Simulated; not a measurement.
# Ge24H10 slab: relaxing the atoms and nudged elastic band, part 2 of 3

Aim: for Ge24H10 slab, 3 runs in a chain (relaxing the atoms and nudged elastic band).

DFT PBE, scalar-relativistic, plane waves, PAW.

## (3) Relaxing the atoms

Contents of input.yaml:

```yaml
crystal:
  lattice:
    - [8.14756718, 0.0, 0.0]
    - [0.0, 8.14756718, 0.0]
    - [0.0, 0.0, 26.5319319]
  atoms:
    - { symbol: Ge, position: [0.0, 0.10809261, 0.56769073] }
    - { symbol: Ge, position: [0.0, 0.39190739, 0.55261456] }
    - { symbol: Ge, position: [0.5, 0.10809261, 0.55261456] }
    - { symbol: Ge, position: [0.5, 0.39190739, 0.56769073] }
    - { symbol: Ge, position: [0.25, 0.0, 0.51717424] }
    - { symbol: Ge, position: [0.25, 0.5, 0.51717424] }
    - { symbol: Ge, position: [0.75, 0.0, 0.51717424] }
    - { symbol: Ge, position: [0.75, 0.5, 0.51717424] }
    - { symbol: Ge, position: [0.25, 0.25, 0.46288871] }
    - { symbol: Ge, position: [0.25, 0.75, 0.46288871] }
    - { symbol: Ge, position: [0.75, 0.25, 0.46288871] }
    - { symbol: Ge, position: [0.75, 0.75, 0.46288871] }
    - { symbol: Ge, position: [0.0, 0.25, 0.40860318] }
    - { symbol: Ge, position: [0.0, 0.75, 0.40860318] }
    - { symbol: Ge, position: [0.5, 0.25, 0.40860318] }
    - { symbol: Ge, position: [0.5, 0.75, 0.40860318] }
    - { symbol: Ge, position: [0.0, 0.0, 0.35431766] }
    - { symbol: Ge, position: [0.0, 0.5, 0.35431766] }
    - { symbol: Ge, position: [0.5, 0.0, 0.35431766] }
    - { symbol: Ge, position: [0.5, 0.5, 0.35431766] }
    - { symbol: Ge, position: [0.25, 0.0, 0.30003213] }
    - { symbol: Ge, position: [0.25, 0.5, 0.30003213] }
    - { symbol: Ge, position: [0.75, 0.0, 0.30003213] }
    - { symbol: Ge, position: [0.75, 0.5, 0.30003213] }
    - { symbol: H, position: [0.25, 0.150879, 0.26383303] }
    - { symbol: H, position: [0.25, 0.849121, 0.26383303] }
    - { symbol: H, position: [0.25, 0.650879, 0.26383303] }
    - { symbol: H, position: [0.25, 0.349121, 0.26383303] }
    - { symbol: H, position: [0.75, 0.150879, 0.26383303] }
    - { symbol: H, position: [0.75, 0.849121, 0.26383303] }
    - { symbol: H, position: [0.75, 0.650879, 0.26383303] }
    - { symbol: H, position: [0.75, 0.349121, 0.26383303] }
    - { symbol: H, position: [0.20419427, 0.0467246, 0.76393142] }
    - { symbol: H, position: [0.29580573, 0.0467246, 0.76116912] }
scf:
  occupations: { method: gaussian, width: 0.03 }
output:
  forces: true
hamiltonian:
  xc: pbe
efield:
  axis: 3
  dipole_correction: true
kpoints:
  mp_grid: { grid: [4, 4, 1] }
relax:
  f_tol: 0.02
  constraints: [{ sites: [20, 21, 22, 23, 24, 25, 26, 27, 28, 29, 30, 31] }]
```

Launch:

```sh
dft run input.yaml --threads 12 --pin off --max-ram 24576MiB --backend cpu --events-out ev --progress --plain --runs-dir out
```

The program printed:

```text
Warning: RAYON_NUM_THREADS=12 ignored (pool sized by the plan → 12); use --threads N
[... 9 set-up lines as earlier in the session ...]
Crystal: 34 atoms, lattice volume = 1761.265 Å³
Basis set: ecut = 420 eV, 34457 PW (Γ), exchange–correlation on 120×120×360 points (8 copies of the dense FFT grid, shifted against one another)
Bands: 208, of which v1, the nominal top of the filled ones, is band 173 counted from 1 (172 counted from 0)
Symmetry: 1 space group operations
Space group: P1 (ITA 1), of the structure as read, at distance tolerance 1.2e-4 Å
k-points: 10 of 16 (time reversal used)
[... 8 set-up lines as earlier in the session ...]
SCF iter   1: F=—  HF=-103231.412223 eV  |F-HF|=—  |Δ(HF+E_count)|=         —  Δρ=1.87e-3  dr2=3.24e-1  ethr=1.77e-3  p=-0.038 e·Å  D=-3.85e-3 V/Å  ΔV_dip=0.10 eV  dr2_dipole=4.50e-2  V_vac-E_F(+/−)=4.62/4.51 eV  ⟨swp⟩=6.0  Hψ=7633  notcnv=0  defer=117
efield: sawtooth ramp at fractional position 0.9639 (placed from the atoms, in the widest stretch of the axis that holds none; the zero of the levels goes with the place), width 0.1000; the density the first Hamiltonian is built on has a dipole p = -0.038 e·Å; the dipole correction subtracts the counter field D = -3.85e-3 V/Å, which shifts the + side's vacuum level by +0.10 eV against the − side's; the planar-averaged density in the ramp window peaks in size at 5.7e-5 e/Å³
preconditioner: auto → LDOS  [insulator: Δε(μ)=0.038 eV  Ē_g=21.641 eV  σ=0.030 eV  W_gap=0.64  n_scr=260 (ndim 8)  ℏωp=16.5 eV  f_vac=0.616  D(μ)=13.61/eV (n_scr^D=48)  ε∞_Penn≈1.6  β→1.0]
SCF iter   2: F=—  HF=-103231.380320 eV  |F-HF|=—  |Δ(HF+E_count)|=   3.19e-2  Δρ=1.16e-3  dr2=5.91e-2  ethr=9.37e-5  p=-0.027 e·Å  D=-2.74e-3 V/Å  ΔV_dip=0.07 eV  dr2_dipole=5.97e-3  V_vac-E_F(+/−)=4.63/4.56 eV  ⟨swp⟩=3.0  Hψ=2864  notcnv=0  defer=295
SCF iter   3: F=—  HF=-103231.372386 eV  |F-HF|=—  |Δ(HF+E_count)|=   7.93e-3  Δρ=5.90e-4  dr2=1.99e-2  ethr=1.71e-5  p=-0.044 e·Å  D=-4.52e-3 V/Å  ΔV_dip=0.12 eV  dr2_dipole=3.19e-4  V_vac-E_F(+/−)=4.63/4.51 eV  ⟨swp⟩=2.6  Hψ=3435  notcnv=0  defer=295
SCF iter   4: F=—  HF=-103231.370674 eV  |F-HF|=—  |Δ(HF+E_count)|=   1.71e-3  Δρ=3.64e-4  dr2=6.98e-3  ethr=5.76e-6  p=-0.032 e·Å  D=-3.33e-3 V/Å  ΔV_dip=0.09 eV  dr2_dipole=2.43e-4  V_vac-E_F(+/−)=4.62/4.53 eV  ⟨swp⟩=2.0  Hψ=2656  notcnv=0  defer=295
SCF iter   5: F=—  HF=-103231.369781 eV  |F-HF|=—  |Δ(HF+E_count)|=   8.93e-4  Δρ=2.34e-4  dr2=4.27e-3  ethr=2.02e-6  p=-0.038 e·Å  D=-3.89e-3 V/Å  ΔV_dip=0.10 eV  dr2_dipole=3.32e-4  V_vac-E_F(+/−)=4.62/4.52 eV  ⟨swp⟩=2.0  Hψ=2930  notcnv=0  defer=295
SCF iter   6: F=—  HF=-103231.369353 eV  |F-HF|=—  |Δ(HF+E_count)|=   4.28e-4  Δρ=1.42e-4  dr2=1.95e-3  ethr=1.23e-6  p=-0.036 e·Å  D=-3.69e-3 V/Å  ΔV_dip=0.10 eV  dr2_dipole=4.52e-4  V_vac-E_F(+/−)=4.63/4.53 eV  ⟨swp⟩=2.0  Hψ=2137  notcnv=0  defer=295
SCF iter   7: F=—  HF=-103231.369156 eV  |F-HF|=—  |Δ(HF+E_count)|=   1.97e-4  Δρ=8.90e-5  dr2=8.01e-4  ethr=5.64e-7  p=-0.042 e·Å  D=-4.36e-3 V/Å  ΔV_dip=0.12 eV  dr2_dipole=8.36e-5  V_vac-E_F(+/−)=4.63/4.52 eV  ⟨swp⟩=2.0  Hψ=2145  notcnv=0  defer=295
SCF iter   8: F=—  HF=-103231.369053 eV  |F-HF|=—  |Δ(HF+E_count)|=   1.03e-4  Δρ=4.24e-5  dr2=1.30e-4  ethr=2.31e-7  p=-0.043 e·Å  D=-4.43e-3 V/Å  ΔV_dip=0.12 eV  dr2_dipole=3.08e-5  V_vac-E_F(+/−)=4.64/4.52 eV  ⟨swp⟩=2.0  Hψ=3178  notcnv=0  defer=295
SCF iter   9: F=—  HF=-103231.369042 eV  |F-HF|=—  |Δ(HF+E_count)|=   1.12e-5  Δρ=1.91e-5  dr2=1.98e-5  ethr=3.77e-8  p=-0.045 e·Å  D=-4.66e-3 V/Å  ΔV_dip=0.12 eV  dr2_dipole=9.08e-7  V_vac-E_F(+/−)=4.64/4.51 eV  ⟨swp⟩=2.0  Hψ=3171  notcnv=0  defer=295
SCF iter  10: F=-103231.369046 eV  HF=-103231.369047 eV  |F-HF|=8.52e-7  |Δ(HF+E_count)|=   5.22e-6  Δρ=7.62e-6  dr2=2.96e-6  ethr=2.89e-9  p=-0.045 e·Å  D=-4.64e-3 V/Å  ΔV_dip=0.12 eV  dr2_dipole=9.64e-8  V_vac-E_F(+/−)=4.64/4.51 eV  ⟨swp⟩=4.0  Hψ=6025  notcnv=0
SCF 1 converged in 10 iterations: F = -103231.369046 eV  dr2 = 2.96e-6
relax step   1: F+E_penalty+E_count = -103231.36904633 eV  Δ(F+E_penalty+E_count) = +0.000e0 eV  max|allowed force component| = 1.902e0 eV/Å  Δτ_max = 0.0000 Å  (10 SCF iters, dr2 threshold 1.00e-5 eV, accepted)
Initial density: handed on by an earlier stage of this run
Initial wavefunctions: those handed on with the density
iter 1 solved again at ethr=1.39e-4 eV; its pass at ethr=3.10e-3 eV (dr2=4.80e-1 eV) is discarded
SCF iter   1: F=—  HF=-103232.277404 eV  |F-HF|=—  |Δ(HF+E_count)|=         —  Δρ=3.97e-3  dr2=4.74e-1  ethr=1.39e-4  p=-0.045 e·Å  D=-4.64e-3 V/Å  ΔV_dip=0.12 eV  dr2_dipole=1.03e-2  V_vac-E_F(+/−)=4.72/4.60 eV  ⟨swp⟩=1.3  Hψ=6300  notcnv=0  defer=294
efield: sawtooth ramp at fractional position 0.9639 (handed on by an earlier solve), width 0.1000; the density the first Hamiltonian is built on has a dipole p = -0.045 e·Å; the dipole correction subtracts the counter field D = -4.64e-3 V/Å, which shifts the + side's vacuum level by +0.12 eV against the − side's; the planar-averaged density in the ramp window peaks in size at 5.7e-6 e/Å³
preconditioner: auto → Resta (q_TF=auto, 2.080 Å⁻¹)  ε∞=1.6  [insulator: Δε(μ)=0.270 eV  Ē_g=21.645 eV  σ=0.030 eV  W_gap=1.00  n_scr=260 (ndim 8)  ℏωp=16.5 eV  f_vac=0.615  D(μ)=0.00/eV (n_scr^D=0)  ε∞_Penn≈1.6  vacuum switching on, ρ_ref=3.4e-2 e/Å³]
SCF iter   2: F=—  HF=-103232.266195 eV  |F-HF|=—  |Δ(HF+E_count)|=   1.12e-2  Δρ=2.12e-3  dr2=6.92e-1  ethr=1.37e-4  p=0.105 e·Å  D=1.07e-2 V/Å  ΔV_dip=-0.29 eV  dr2_dipole=2.14e-1  V_vac-E_F(+/−)=4.68/4.96 eV  ⟨swp⟩=4.4  Hψ=2434  notcnv=0  defer=294
preconditioner: auto → LDOS  [metal: Δε(μ)=0.028 eV  Ē_g=21.630 eV  σ=0.030 eV  W_gap=0.47  n_scr=260 (ndim 8)  ℏωp=16.5 eV  f_vac=0.616  D(μ)=6.30/eV (n_scr^D=10)  β→1.0]
SCF iter   3: F=—  HF=-103232.198442 eV  |F-HF|=—  |Δ(HF+E_count)|=   6.78e-2  Δρ=1.05e-3  dr2=3.29e-2  ethr=1.37e-4  p=-0.014 e·Å  D=-1.48e-3 V/Å  ΔV_dip=0.04 eV  dr2_dipole=1.12e-3  V_vac-E_F(+/−)=4.73/4.69 eV  ⟨swp⟩=3.0  Hψ=2625  notcnv=0  defer=290
SCF iter   4: F=—  HF=-103232.196053 eV  |F-HF|=—  |Δ(HF+E_count)|=   2.39e-3  Δρ=3.63e-4  dr2=9.82e-3  ethr=9.50e-6  p=-0.012 e·Å  D=-1.24e-3 V/Å  ΔV_dip=0.03 eV  dr2_dipole=1.33e-3  V_vac-E_F(+/−)=4.75/4.71 eV  ⟨swp⟩=2.6  Hψ=3589  notcnv=0  defer=290
SCF iter   5: F=—  HF=-103232.193871 eV  |F-HF|=—  |Δ(HF+E_count)|=   2.18e-3  Δρ=1.20e-4  dr2=1.18e-3  ethr=2.84e-6  p=-0.028 e·Å  D=-2.89e-3 V/Å  ΔV_dip=0.08 eV  dr2_dipole=1.30e-5  V_vac-E_F(+/−)=4.75/4.67 eV  ⟨swp⟩=2.0  Hψ=3580  notcnv=0  defer=290
SCF iter   6: F=—  HF=-103232.193749 eV  |F-HF|=—  |Δ(HF+E_count)|=   1.22e-4  Δρ=4.39e-5  dr2=9.34e-5  ethr=3.42e-7  p=-0.027 e·Å  D=-2.75e-3 V/Å  ΔV_dip=0.07 eV  dr2_dipole=2.76e-5  V_vac-E_F(+/−)=4.75/4.68 eV  ⟨swp⟩=2.0  Hψ=2288  notcnv=0  defer=290
SCF iter   7: F=-103232.193749 eV  HF=-103232.193752 eV  |F-HF|=2.37e-6  |Δ(HF+E_count)|=   2.54e-6  Δρ=1.48e-5  dr2=7.99e-6  ethr=2.70e-8  p=-0.029 e·Å  D=-3.01e-3 V/Å  ΔV_dip=0.08 eV  dr2_dipole=4.87e-7  V_vac-E_F(+/−)=4.76/4.68 eV  ⟨swp⟩=4.0  Hψ=5972  notcnv=0
SCF 2 converged in 7 iterations: F = -103232.193749 eV  dr2 = 7.99e-6
relax step   2: F+E_penalty+E_count = -103232.19374927 eV  Δ(F+E_penalty+E_count) = -8.247e-1 eV  max|allowed force component| = 6.799e-1 eV/Å  Δτ_max = 0.1996 Å  (7 SCF iters, dr2 threshold 1.00e-4 eV, accepted)
SCF iter   1: F=—  HF=-103232.449872 eV  |F-HF|=—  |Δ(HF+E_count)|=         —  Δρ=3.52e-3  dr2=2.44e-1  ethr=1.52e-3  p=-0.029 e·Å  D=-3.01e-3 V/Å  ΔV_dip=0.08 eV  dr2_dipole=3.79e-2  V_vac-E_F(+/−)=4.70/4.62 eV  ⟨swp⟩=3.8  Hψ=4015  notcnv=0  defer=220
efield: sawtooth ramp at fractional position 0.9639 (handed on by an earlier solve), width 0.1000; the density the first Hamiltonian is built on has a dipole p = -0.029 e·Å; the dipole correction subtracts the counter field D = -3.01e-3 V/Å, which shifts the + side's vacuum level by +0.08 eV against the − side's; the planar-averaged density in the ramp window peaks in size at 8.8e-6 e/Å³
preconditioner: auto → Resta (q_TF=auto, 2.080 Å⁻¹)  ε∞=1.6  [insulator: Δε(μ)=0.122 eV  Ē_g=21.619 eV  σ=0.030 eV  W_gap=1.00  n_scr=260 (ndim 8)  ℏωp=16.5 eV  f_vac=0.616  D(μ)=0.07/eV (n_scr^D=0)  ε∞_Penn≈1.6  vacuum switching on, ρ_ref=3.4e-2 e/Å³]
SCF iter   2: F=—  HF=-103232.581336 eV  |F-HF|=—  |Δ(HF+E_count)|=   1.31e-1  Δρ=2.58e-3  dr2=1.90e0  ethr=7.07e-5  p=0.272 e·Å  D=2.79e-2 V/Å  ΔV_dip=-0.74 eV  dr2_dipole=7.17e-1  V_vac-E_F(+/−)=4.30/5.04 eV  ⟨swp⟩=3.0  Hψ=4149  notcnv=0  defer=291
preconditioner: auto → LDOS  [metal: Δε(μ)=0.013 eV  Ē_g=21.567 eV  σ=0.030 eV  W_gap=0.24  n_scr=260 (ndim 8)  ℏωp=16.5 eV  f_vac=0.616  D(μ)=14.59/eV (n_scr^D=66)  β→1.0]
SCF iter   3: F=—  HF=-103232.427886 eV  |F-HF|=—  |Δ(HF+E_count)|=   1.53e-1  Δρ=6.88e-4  dr2=1.92e-2  ethr=7.07e-5  p=0.036 e·Å  D=3.71e-3 V/Å  ΔV_dip=-0.10 eV  dr2_dipole=1.68e-3  V_vac-E_F(+/−)=4.60/4.70 eV  ⟨swp⟩=3.7  Hψ=2323  notcnv=0  defer=291
SCF iter   4: F=—  HF=-103232.426452 eV  |F-HF|=—  |Δ(HF+E_count)|=   1.43e-3  Δρ=3.50e-4  dr2=5.93e-3  ethr=5.54e-6  p=0.019 e·Å  D=1.94e-3 V/Å  ΔV_dip=-0.05 eV  dr2_dipole=1.75e-4  V_vac-E_F(+/−)=4.66/4.71 eV  ⟨swp⟩=2.3  Hψ=4072  notcnv=0  defer=287
SCF iter   5: F=—  HF=-103232.424979 eV  |F-HF|=—  |Δ(HF+E_count)|=   1.47e-3  Δρ=8.70e-5  dr2=3.78e-4  ethr=1.71e-6  p=0.019 e·Å  D=1.99e-3 V/Å  ΔV_dip=-0.05 eV  dr2_dipole=6.00e-5  V_vac-E_F(+/−)=4.64/4.70 eV  ⟨swp⟩=2.0  Hψ=3524  notcnv=0  defer=287
SCF iter   6: F=—  HF=-103232.424949 eV  |F-HF|=—  |Δ(HF+E_count)|=   3.01e-5  Δρ=3.50e-5  dr2=1.11e-4  ethr=1.09e-7  p=0.023 e·Å  D=2.40e-3 V/Å  ΔV_dip=-0.06 eV  dr2_dipole=7.66e-7  V_vac-E_F(+/−)=4.64/4.71 eV  ⟨swp⟩=2.0  Hψ=3555  notcnv=0  defer=287
SCF iter   7: F=-103232.424935 eV  HF=-103232.424934 eV  |F-HF|=1.05e-6  |Δ(HF+E_count)|=   1.52e-5  Δρ=1.13e-5  dr2=3.31e-6  ethr=8.35e-9  p=0.022 e·Å  D=2.29e-3 V/Å  ΔV_dip=-0.06 eV  dr2_dipole=1.97e-8  V_vac-E_F(+/−)=4.64/4.70 eV  ⟨swp⟩=3.0  Hψ=6234  notcnv=0
SCF 3 converged in 7 iterations: F = -103232.424935 eV  dr2 = 3.31e-6
relax step   3: F+E_penalty+E_count = -103232.42493511 eV  Δ(F+E_penalty+E_count) = -2.312e-1 eV  max|allowed force component| = 2.964e-1 eV/Å  Δτ_max = 0.2000 Å  (7 SCF iters, dr2 threshold 2.89e-5 eV, accepted)
[... 10 lines left out ...]
relax step   4: F+E_penalty+E_count = -103232.46056276 eV  Δ(F+E_penalty+E_count) = -3.563e-2 eV  max|allowed force component| = 1.355e-1 eV/Å  Δτ_max = 0.1199 Å  (7 SCF iters, dr2 threshold 1.12e-5 eV, accepted)
[... 9 lines left out ...]
relax step   5: F+E_penalty+E_count = -103232.46675126 eV  Δ(F+E_penalty+E_count) = -6.189e-3 eV  max|allowed force component| = 1.589e-2 eV/Å  Δτ_max = 0.0283 Å  (6 SCF iters, dr2 threshold 3.49e-6 eV, accepted)
iter 1 solved again at ethr=7.41e-10 eV; its pass at ethr=3.10e-3 eV (dr2=2.56e-6 eV) is discarded
SCF iter   1: F=—  HF=-103232.466673 eV  |F-HF|=—  |Δ(HF+E_count)|=         —  Δρ=1.24e-5  dr2=2.56e-6  ethr=7.41e-10  p=0.019 e·Å  D=1.96e-3 V/Å  ΔV_dip=-0.05 eV  dr2_dipole=2.72e-8  V_vac-E_F(+/−)=4.59/4.64 eV  ⟨swp⟩=1.0  Hψ=4880  notcnv=0  defer=289
efield: sawtooth ramp at fractional position 0.9639 (handed on by an earlier solve), width 0.1000; the density the first Hamiltonian is built on has a dipole p = 0.019 e·Å; the dipole correction subtracts the counter field D = 1.96e-3 V/Å, which shifts the + side's vacuum level by -0.05 eV against the − side's; the planar-averaged density in the ramp window peaks in size at 1.2e-5 e/Å³
preconditioner: auto → Resta (q_TF=auto, 2.080 Å⁻¹)  ε∞=1.6  [insulator: Δε(μ)=0.122 eV  Ē_g=21.603 eV  σ=0.030 eV  W_gap=1.00  n_scr=260 (ndim 8)  ℏωp=16.5 eV  f_vac=0.615  D(μ)=0.08/eV (n_scr^D=0)  ε∞_Penn≈1.6  vacuum switching on, ρ_ref=3.4e-2 e/Å³]
SCF iter   2: F=—  HF=-103232.466752 eV  |F-HF|=—  |Δ(HF+E_count)|=   7.89e-5  Δρ=5.91e-6  dr2=1.11e-6  ethr=7.41e-10  p=0.019 e·Å  D=1.93e-3 V/Å  ΔV_dip=-0.05 eV  dr2_dipole=1.99e-7  V_vac-E_F(+/−)=4.59/4.64 eV  ⟨swp⟩=2.1  Hψ=3522  notcnv=0  defer=289
SCF iter   3: F=—  HF=-103232.466753 eV  |F-HF|=—  |Δ(HF+E_count)|=   1.10e-6  Δρ=5.10e-6  dr2=8.93e-6  ethr=3.21e-10  p=0.020 e·Å  D=2.01e-3 V/Å  ΔV_dip=-0.05 eV  dr2_dipole=3.87e-6  V_vac-E_F(+/−)=4.59/4.65 eV  ⟨swp⟩=2.0  Hψ=2251  notcnv=0  defer=289  recentre
SCF iter   4: F=—  HF=-103232.466752 eV  |F-HF|=—  |Δ(HF+E_count)|=   8.84e-7  Δρ=2.07e-6  dr2=5.19e-7  ethr=3.21e-10  p=0.019 e·Å  D=1.93e-3 V/Å  ΔV_dip=-0.05 eV  dr2_dipole=1.18e-7  V_vac-E_F(+/−)=4.59/4.64 eV  ⟨swp⟩=2.0  Hψ=2158  notcnv=0  defer=289
SCF iter   5: F=-103232.466752 eV  HF=-103232.466752 eV  |F-HF|=5.33e-9  |Δ(HF+E_count)|=   2.95e-8  Δρ=1.10e-6  dr2=2.49e-8  ethr=2.89e-11  p=0.019 e·Å  D=1.94e-3 V/Å  ΔV_dip=-0.05 eV  dr2_dipole=6.35e-10  V_vac-E_F(+/−)=4.59/4.64 eV  ⟨swp⟩=3.0  Hψ=6021  notcnv=0
SCF 6 converged in 5 iterations: F = -103232.466752 eV  dr2 = 2.49e-8
relax step   6: F+E_penalty+E_count = -103232.46675183 eV  Δ(F+E_penalty+E_count) = -5.678e-7 eV  max|allowed force component| = 1.581e-2 eV/Å  Δτ_max = 0.0000 Å  (5 SCF iters, accepted)
SCF converged after 5 iterations
Free energy (F): -103232.466752 eV
Harris-Foulkes:  -103232.466752 eV  (|F-HF|=5.33e-9)
Internal energy: -103232.466717 eV  (E = F + TS)
E sigma→0 (E₀):  -103232.466734 eV
Entropy (-TS):   -0.000035 eV (-0.001 meV/atom)
Fermi energy:    -0.557639 eV
Dipole field:    D = 0.001925 V/Å  (p = 0.018739 e·Å, saw-weighted, corrected)
Work function:   Φ+ = 4.5936 eV   Φ− = 4.6447 eV
Levels:          The Fermi level and band energies are counted from a zero that moves with the ramp; work functions are not
--- Per-component energies (eV) ---
  E_band       = -6527.861186
  E_kinetic    = 2787.224892
  E_local      = -383143.017240  (includes V_loc(G=0)·N_el)
  E_nonlocal   = 10047.262066
  E_hartree    = 186461.579869
  E_xc         = -1890.754639
  E_vxc        = -1648.400188  (∫ρ·V_xc dr)
  E_paw        = -48470.439560  (= ΣΔE_a)
  E_vpaw       = -7495.589041  (= ΣTr[D̂ρ^β])
  E_aug_tail   = -0.005373  (compensation charges beyond the density's cutoff)
  E_efield     = 0.000018  (sawtooth field / dipole correction)
  E_vefield    = 1.459422  (∫n·V_field dr)
  E_ewald      = 130975.683251
  E_smearing   = -0.000035  (= −TS)
  E_closure    = 0.000000  (closes the sum)
  Σ components = -103232.466752   (vs F -103232.466752, Δ=0.00e0)
--- Forces (eV/Å), atoms counted from 1 ---
  atom   1  Ge     0.00005115    -0.01581471     0.01328764
  atom   2  Ge     0.00005936     0.00896811    -0.00426390
  atom   3  Ge     0.00016649    -0.00890293    -0.00438928
  atom   4  Ge    -0.00001644     0.01578297     0.01319543
  atom   5  Ge    -0.00444114     0.01147295    -0.00492312
  atom   6  Ge     0.00452953    -0.01140443    -0.00484999
  atom   7  Ge     0.00460209     0.01128697    -0.00456670
  atom   8  Ge    -0.00459206    -0.01143373    -0.00484417
  atom   9  Ge    -0.00017346    -0.00008010     0.01424578
  atom  10  Ge     0.00003613     0.00000310    -0.00299561
  atom  11  Ge    -0.00011223     0.00009330     0.01419322
  atom  12  Ge    -0.00001229     0.00000893    -0.00299968
  atom  13  Ge     0.00000752     0.00477811    -0.00407639
  atom  14  Ge    -0.00001261     0.00659635    -0.00611997
  atom  15  Ge    -0.00003924    -0.00479179    -0.00407518
  atom  16  Ge    -0.00004835    -0.00661690    -0.00615953
  atom  17  Ge    -0.00000149    -0.00478824     0.00581029
  atom  18  Ge    -0.00001766     0.00126371    -0.00616209
  atom  19  Ge     0.00000296    -0.00124694    -0.00615359
  atom  20  Ge     0.00007330     0.00480677     0.00583002
  atom  21  Ge     0.01377614    -0.19073916    -0.34888278
  atom  22  Ge    -0.01354561     0.19045103    -0.34870506
  atom  23  Ge    -0.01365671    -0.19073662    -0.34887101
  atom  24  Ge     0.01355671     0.19051770    -0.34876764
  atom  25  H     -0.02546785    -0.18963511     0.20445382
  atom  26  H      0.02911045     0.20186057     0.14514446
  atom  27  H     -0.02899615    -0.20182945     0.14522677
  atom  28  H      0.02554625     0.18964619     0.20439602
  atom  29  H      0.02550307    -0.18963755     0.20445411
  atom  30  H     -0.02912101     0.20186871     0.14514736
  atom  31  H      0.02898667    -0.20184915     0.14521485
  atom  32  H     -0.02550013     0.18965049     0.20440109
  atom  33  H     -0.00024040    -0.00017252    -0.00389294
  atom  34  H     -0.00000453     0.00061866     0.00072957
  max |Σ_I F_I| component: 3.18e-5 eV/Å
--- Relaxed structure (6 steps of the walk, 6 accepted, 0 SCFs on fresh bases) ---
  F+E_penalty+E_count = -103232.46675183 eV   max|allowed force component| = 1.581e-2 eV/Å
  atoms:
    - { symbol: Ge, position: [5.631678518788269e-5, 0.07873629374755024, 0.5788120617482253] }
    - { symbol: Ge, position: [1.5292256468408443e-5, 0.37582108549729254, 0.5462054016123402] }
    - { symbol: Ge, position: [0.5000297332316552, 0.12415513932095192, 0.5461906546281484] }
    - { symbol: Ge, position: [0.5000059257814885, 0.4212249819656125, 0.5787840392468258] }
    - { symbol: Ge, position: [0.23349997085627217, 0.010745664943782584, 0.5170739559007602] }
    - { symbol: Ge, position: [0.2665190071573862, 0.4892318964970228, 0.5170678255748364] }
    - { symbol: Ge, position: [0.7665688267494561, 0.010744601605723686, 0.5170775693269798] }
    - { symbol: Ge, position: [0.7335009059116467, 0.48922908234239654, 0.5170676213662412] }
    - { symbol: Ge, position: [0.24998798334561206, 0.24998411774695628, 0.456328280900865] }
    - { symbol: Ge, position: [0.25000361552040773, 0.7499942904026298, 0.4657363877450979] }
    - { symbol: Ge, position: [0.7500103438971641, 0.2499806861043206, 0.4563291377959185] }
    - { symbol: Ge, position: [0.7500147025535387, 0.7499972059602811, 0.46573764564426673] }
    - { symbol: Ge, position: [-9.986436750280211e-7, 0.2452286525778106, 0.40329136215399003] }
    - { symbol: Ge, position: [5.710939512884755e-6, 0.7459259217298894, 0.41001839179890226] }
    - { symbol: Ge, position: [0.4999995441181206, 0.2547527784123179, 0.40329767316068255] }
    - { symbol: Ge, position: [0.5000085306928403, 0.7540632416752746, 0.4100213039463161] }
    - { symbol: Ge, position: [7.848159070692971e-7, -0.007858668621009009, 0.35261994245637945] }
    - { symbol: Ge, position: [-2.1327922458117954e-7, 0.5006945171116304, 0.35273636420581855] }
    - { symbol: Ge, position: [0.5000006030287112, -0.0007049704245704264, 0.3527378155235735] }
    - { symbol: Ge, position: [0.5000007153170298, 0.5078441881802654, 0.3526231020729484] }
    - { symbol: Ge, position: [0.25, 0.0, 0.30003213] }
    - { symbol: Ge, position: [0.25, 0.5, 0.30003213] }
    - { symbol: Ge, position: [0.75, 0.0, 0.30003213] }
    - { symbol: Ge, position: [0.75, 0.5, 0.30003213] }
    - { symbol: H, position: [0.25, 0.150879, 0.26383303] }
    - { symbol: H, position: [0.25, 0.849121, 0.26383303] }
    - { symbol: H, position: [0.25, 0.650879, 0.26383303] }
    - { symbol: H, position: [0.25, 0.349121, 0.26383303] }
    - { symbol: H, position: [0.75, 0.150879, 0.26383303] }
    - { symbol: H, position: [0.75, 0.849121, 0.26383303] }
    - { symbol: H, position: [0.75, 0.650879, 0.26383303] }
    - { symbol: H, position: [0.75, 0.349121, 0.26383303] }
    - { symbol: H, position: [0.20391217826752472, 0.047194280193408135, 0.7628947225883507] }
    - { symbol: H, position: [0.2955657281432739, 0.04719964618147403, 0.760140603647582] }
```

Run time: 3.4 min. Hardware: 12 threads of Intel Xeon Platinum 8259CL at 2.50GHz (Skylake/Cascade Lake), shared host; peak memory 12 GiB.

Relaxation path:

| step | energy from step 1 (eV/cell) | largest force component (eV/Å) |
| --- | --- | --- |
| 1 | 0.0000 | 1.9021 |
| 2 | -0.8247 | 0.6799 |
| 3 | -1.0559 | 0.2964 |
| 4 | -1.0915 | 0.1355 |
| 5 | -1.0977 | 0.0159 |
| 6 | -1.0977 | 0.0158 |

Step 1 is the start.

(Continued in part 3 of 3.)
